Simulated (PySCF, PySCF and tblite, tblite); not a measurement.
**C4H5BF3+: a path driven as rotation about a bond, and NMR exchange**

How fast is rotation about a bond in C4H5BF3+ (`C=C(F)[CH+]CB(F)F`), and when do the exchanging lines merge?

Programs: PySCF 2.14.0 with density-fitted response routines of our own, and tblite 0.8.0. All values are computed, except where a source is named. Atoms count from 0 throughout.

### Step 1. The starting structure

13 atoms, charge 1, multiplicity 1; geometry from: force field or distance geometry start.

Bonds of the start (Å): B5–F6 1.44, B5–F7 1.46, C0–C1 1.33, C0–H8 1.08, C0–H9 1.09, C1–C3 1.47, C1–F2 1.34, C3–C4 1.49, C3–H10 1.10, C4–B5 1.59, C4–H11 1.12, C4–H12 1.11.

### Step 2. GFN2-xTB relaxation, start minimum

Job settings and geometry (Å):

```
{"job": {"xc": "GFN2-xTB", "basis": "xTB", "kind": "relax"}, "charge": 1, "multiplicity": 1}
C     -2.361000     0.198900     1.051100
C     -1.472100     0.505400     0.111900
F     -1.839400     1.209900    -0.965200
C     -0.068400     0.078000     0.251000
C      0.937100     0.414100    -0.789200
B      2.374300    -0.162800    -0.444900
F      2.579700    -1.585300    -0.329300
F      3.503600     0.740800    -0.264400
H     -2.094400    -0.368600     1.935500
H     -3.400100     0.524300     0.940900
H      0.225100    -0.499700     1.134200
H      0.610600    -0.012700    -1.767900
H      1.000700     1.521400    -0.881600
```

On the command line:

```console
> OMP_NUM_THREADS=1 python ens_run.py task.json out
```

The driver reads the study from task.json and runs its stages one after another.

The log of the run:

```text
step      E/eV     max force
  0    -708.87848    4.416
  1    -709.59882    2.682
  2    -709.73830    3.239
  3    -709.85289    0.617
  4    -709.88282    0.399
  5    -709.90718    0.253
  6    -709.91120    0.210
  7    -709.92135    0.162
  8    -709.92340    0.150
  9    -709.92478    0.073
 10    -709.92571    0.079
 11    -709.92672    0.090
 12    -709.92747    0.093
 13    -709.92818    0.068
 14    -709.92907    0.075
 15    -709.93038    0.097
 16    -709.93186    0.114
 17    -709.93304    0.099
 18    -709.93380    0.090
 19    -709.93442    0.077
 20    -709.93506    0.073
 21    -709.93574    0.070
 22    -709.93642    0.083
 23    -709.93715    0.078
 24    -709.93809    0.100
 25    -709.93940    0.120
 26    -709.94098    0.101
 27    -709.94250    0.099
 28    -709.94387    0.092
 29    -709.94527    0.094
 30    -709.94698    0.126
 31    -709.94879    0.123
 32    -709.95019    0.087
 33    -709.95070    0.236
 34    -709.95171    0.099
 35    -709.95248    0.084
 36    -709.95590    0.092
 37    -709.95731    0.093
 38    -709.95921    0.100
 39    -709.96058    0.156
 40    -709.96294    0.170
 41    -709.96539    0.161
 42    -709.96892    0.087
 43    -709.96961    0.075
 44    -709.97124    0.078
 45    -709.97263    0.108
 46    -709.97460    0.135
 47    -709.97633    0.235
 48    -709.98002    0.164
 49    -709.98516    0.176
 50    -709.99095    0.207
 51    -709.99350    0.187
 52    -709.99478    0.411
 53    -709.99914    0.201
 54    -710.00192    0.153
 55    -710.00749    0.119
 56    -710.00883    0.126
 57    -710.01130    0.141
 58    -710.01487    0.141
 59    -710.01875    0.226
 60    -710.02237    0.242
 61    -710.02637    0.225
 62    -710.03321    0.253
 63    -710.03811    0.241
 64    -710.04405    0.206
 65    -710.04783    0.247
 66    -710.05062    0.278
 67    -710.05598    0.234
 68    -710.06054    0.156
 69    -710.06689    0.173
 70    -710.07481    0.217
 71    -710.08608    0.329
 72    -710.10236    0.426
 73    -710.11698    0.434
 74    -710.13005    1.043
 75    -710.15425    0.350
 76    -710.16471    0.387
 77    -710.18115    0.261
 78    -710.19748    0.294
 79    -710.20648    0.264
 80    -710.21772    0.231
 81    -710.22720    0.274
 82    -710.23643    0.267
 83    -710.24274    0.227
 84    -710.24725    0.200
 85    -710.25020    0.260
 86    -710.25612    0.254
 87    -710.26180    0.173
 88    -710.27361    0.221
 89    -710.27954    0.210
 90    -710.28482    0.222
 91    -710.28920    0.197
 92    -710.29029    0.210
 93    -710.29287    0.065
 94    -710.29332    0.053
 95    -710.29403    0.056
 96    -710.29453    0.057
 97    -710.29536    0.058
 98    -710.29607    0.066
 99    -710.29690    0.075
100    -710.29775    0.083
101    -710.29881    0.089
102    -710.30025    0.081
103    -710.30216    0.113
104    -710.30406    0.097
105    -710.30533    0.107
106    -710.30613    0.108
107    -710.30678    0.090
108    -710.30734    0.058
109    -710.30769    0.050
110    -710.30787    0.039
111    -710.30798    0.026
112    -710.30812    0.026
113    -710.30829    0.021
114    -710.30842    0.021
115    -710.30849    0.015
116    -710.30852    0.016
117    -710.30854    0.016
118    -710.30855    0.015
119    -710.30856    0.015
120    -710.30858    0.013
121    -710.30859    0.012
122    -710.30861    0.010
123    -710.30864    0.012
124    -710.30866    0.012
125    -710.30869    0.011
126    -710.30872    0.013
127    -710.30875    0.015
128    -710.30877    0.016
129    -710.30880    0.015
130    -710.30883    0.018
131    -710.30888    0.023
132    -710.30896    0.030
133    -710.30906    0.038
134    -710.30920    0.038
135    -710.30937    0.038
136    -710.30951    0.036
137    -710.30962    0.038
138    -710.30964    0.042
139    -710.30976    0.050
140    -710.30982    0.025
141    -710.30988    0.014
142    -710.30994    0.013
143    -710.30997    0.013
144    -710.30999    0.012
145    -710.31001    0.012
146    -710.31003    0.008
147    -710.31004    0.016
148    -710.31004    0.007
149    -710.31004    0.004
150    -710.31005    0.003
151    -710.31005    0.004
152    -710.31005    0.005
153    -710.31005    0.003
154    -710.31005    0.001
```

Relaxing gained 1.432 eV and moved the atoms by 1.17 Å on average (rms).

### Step 3. Relaxed scan, rotation

Job settings and geometry (Å):

```
{"job": {"xc": "GFN2-xTB", "basis": "xTB", "coordinate": [["t", [0, 1, 3, 4], 0.25], ["t", [0, 1, 3, 10], 0.25], ["t", [2, 1, 3, 4], 0.25], ["t", [2, 1, 3, 10], 0.25]], "kind": "drive"}, "charge": 1, "multiplicity": 1}
C     -2.199007     0.152964     1.137836
C     -1.132021     0.528643     0.391784
F     -0.818611     1.820579     0.304903
C     -0.294824    -0.352906    -0.331243
C      0.825687     0.089537    -1.080028
B      2.175366     0.336871    -0.143141
F      2.084384     0.437908     1.138967
F      3.307733     0.444745    -0.739637
H     -2.486701    -0.881057     1.233187
H     -2.790556     0.895308     1.655949
H     -0.523932    -1.410616    -0.267266
H      1.146001    -0.611160    -1.853323
H      0.702092     1.113004    -1.465716
```

The log of the run:

```text
point  coordinate     E/eV
  0     14.600     -710.27443
  1     29.000     -710.17270
  2     43.500     -710.00973
  3     58.200     -709.79862
  4     73.300     -709.56365
  5     90.000     -709.39295
  6    106.900     -709.52799
  7    122.000     -709.73074
  8    136.600     -709.90838
  9    151.200     -710.04126
 10    165.700     -710.11826
 11    180.200     -710.14134
```

The highest point is number 5, 20.3 kcal/mol above the first.

### Step 4. Nudged elastic band, leg 1

Changed since step 3:

```diff
@@ -1,2 +1,2 @@
-{"job": {"xc": "GFN2-xTB", "basis": "xTB", "coordinate": [["t", [0, 1, 3, 4], 0.25], ["t", [0, 1, 3, 10], 0.25], ["t", [2, 1, 3, 4], 0.25], ["t", [2, 1, 3, 10], 0.25]], "kind": "drive"}, "charge": 1, "multiplicity": 1}
+{"job": {"xc": "GFN2-xTB", "basis": "xTB", "kind": "neb"}, "charge": 1, "multiplicity": 1}
 C     -2.199007     0.152964     1.137836
```

The log of the run:

```text
image   E - E0 / eV
  0       0.0000
  1       0.1179
  2       0.4654
  3       0.9246
  4       0.4755
  5       0.2222
  6       0.1628
```

The highest point is number 3, 21.3 kcal/mol above the first.

### Step 5. Saddle search, leg 1

Job settings and geometry (Å):

```
{"job": {"xc": "GFN2-xTB", "basis": "xTB", "kind": "saddle"}, "charge": 1, "multiplicity": 1}
C     -1.608129     0.155630     1.378884
C     -1.408221     0.263626     0.081969
F     -2.155670     1.062509    -0.708934
C     -0.430177    -0.450018    -0.763895
C      0.845551     0.025065    -1.065004
B      1.962054    -0.158273     0.182928
F      1.577876    -0.130305     1.407075
F      3.188068    -0.295716    -0.153444
H     -1.022241    -0.498119     1.997314
H     -2.397073     0.721502     1.846872
H     -0.784756    -1.378115    -1.215446
H      1.319925    -0.445967    -1.929010
H      0.912794     1.128181    -1.059309
```

The log of the run:

```text
step      E/eV     max force
  0    -709.38548   0.0568
  1    -709.39215   0.0746
  2    -709.39289   0.0597
  3    -709.39297   0.0166
  4    -709.39300   0.0284
  5    -709.39302   0.0110
  6    -709.39302   0.0010
lowest wavenumbers (cm-1): -376.7 20.5 67.3 115.6 150.8 217.0
```

Point group C1; 1 imaginary mode, 377i cm⁻¹, carried by H10, C3, F2. Steps downhill from it reached both ends.

### Step 6. Shieldings, start: PBE0/pcSseg-1 in cyclohexane

Job settings and geometry (Å):

```
{"job": {"kind": "nmr", "xc": "PBE0", "basis": "pcSseg-1", "solvent": "cyclohexane", "pop": false}, "charge": 1, "multiplicity": 1}
C     -2.199007     0.152964     1.137836
C     -1.132021     0.528643     0.391784
F     -0.818611     1.820579     0.304903
C     -0.294824    -0.352906    -0.331243
C      0.825687     0.089537    -1.080028
B      2.175366     0.336871    -0.143141
F      2.084384     0.437908     1.138967
F      3.307733     0.444745    -0.739637
H     -2.486701    -0.881057     1.233187
H     -2.790556     0.895308     1.655949
H     -0.523932    -1.410616    -0.267266
H      1.146001    -0.611160    -1.853323
H      0.702092     1.113004    -1.465716
```

The log of the run:

```text
coarse grid: 11792 points
cycle   1  E = -478.9330197802  dE =  1.342e+00  |g| = 7.441e-01  |ddm| = 3.186e+00
cycle   2  E = -478.8276516119  dE =  1.054e-01  |g| = 1.121e+00  |ddm| = 1.158e+00
cycle   3  E = -479.0286109134  dE = -2.010e-01  |g| = 9.146e-02  |ddm| = 7.100e-01
cycle   4  E = -479.0296293194  dE = -1.018e-03  |g| = 6.202e-02  |ddm| = 1.093e-01
cycle   5  E = -479.0306522798  dE = -1.023e-03  |g| = 1.498e-02  |ddm| = 5.404e-02
cycle   6  E = -479.0307004749  dE = -4.820e-05  |g| = 4.727e-03  |ddm| = 1.345e-02
cycle   7  E = -479.0307044099  dE = -3.935e-06  |g| = 7.553e-04  |ddm| = 3.817e-03
final grid: 117712 points
cycle   8  E = -479.0946069663  dE = -7.635e-05  |g| = 6.016e-03  |ddm| = 2.665e-02
cycle   9  E = -479.0946050878  dE =  1.878e-06  |g| = 7.296e-03  |ddm| = 9.383e-03
cycle  10  E = -479.0946150978  dE = -1.001e-05  |g| = 1.168e-03  |ddm| = 5.447e-03
cycle  11  E = -479.0946153082  dE = -2.103e-07  |g| = 1.896e-04  |ddm| = 9.633e-04
cycle  12  E = -479.0946153130  dE = -4.875e-09  |g| = 9.417e-05  |ddm| = 1.732e-04
cycle  13  E = -479.0946153150  dE = -1.965e-09  |g| = 3.696e-05  |ddm| = 9.281e-05
cycle  14  E = -479.0946153154  dE = -3.727e-10  |g| = 8.116e-06  |ddm| = 3.176e-05
converged SCF energy = -479.0946153154

GIAO shielding tensors (ppm)
atom      isotropic    diamagn.    paramagn.     s11        s22        s33       span
  0 C        1.845     255.791    -253.946    -96.714    -55.154    157.403    254.118
  1 C       10.962     251.607    -240.644    -81.230     28.752     85.365    166.596
  2 F      268.127     475.575    -207.449    162.557    255.469    386.354    223.797
  3 C      -54.355     260.560    -314.915   -201.273   -109.908    148.117    349.390
  4 C      136.793     257.979    -121.186     85.214    143.098    182.066     96.852
  5 B       80.636     194.324    -113.688     74.913     79.976     87.019     12.106
  6 F      225.834     469.917    -244.083     63.472    276.685    337.345    273.872
  7 F      227.628     462.700    -235.072     64.902    294.676    323.306    258.404
  8 H       23.185      28.770      -5.585     18.664     23.805     27.085      8.421
  9 H       22.730      26.376      -3.646     18.587     22.671     26.930      8.344
 10 H       21.466      32.184     -10.718     15.059     22.207     27.132     12.073
 11 H       26.886      28.797      -1.912     23.365     26.075     31.217      7.852
 12 H       26.645      29.386      -2.741     22.983     26.908     30.043      7.060
```

Run time: 12 s. Hardware: 1 thread of AMD EPYC 9R14, shared host; peak memory 0.88 GiB.

Key values: HOMO -11.81 eV, LUMO -7.16 eV.

(Continued in part 2 of 2.)
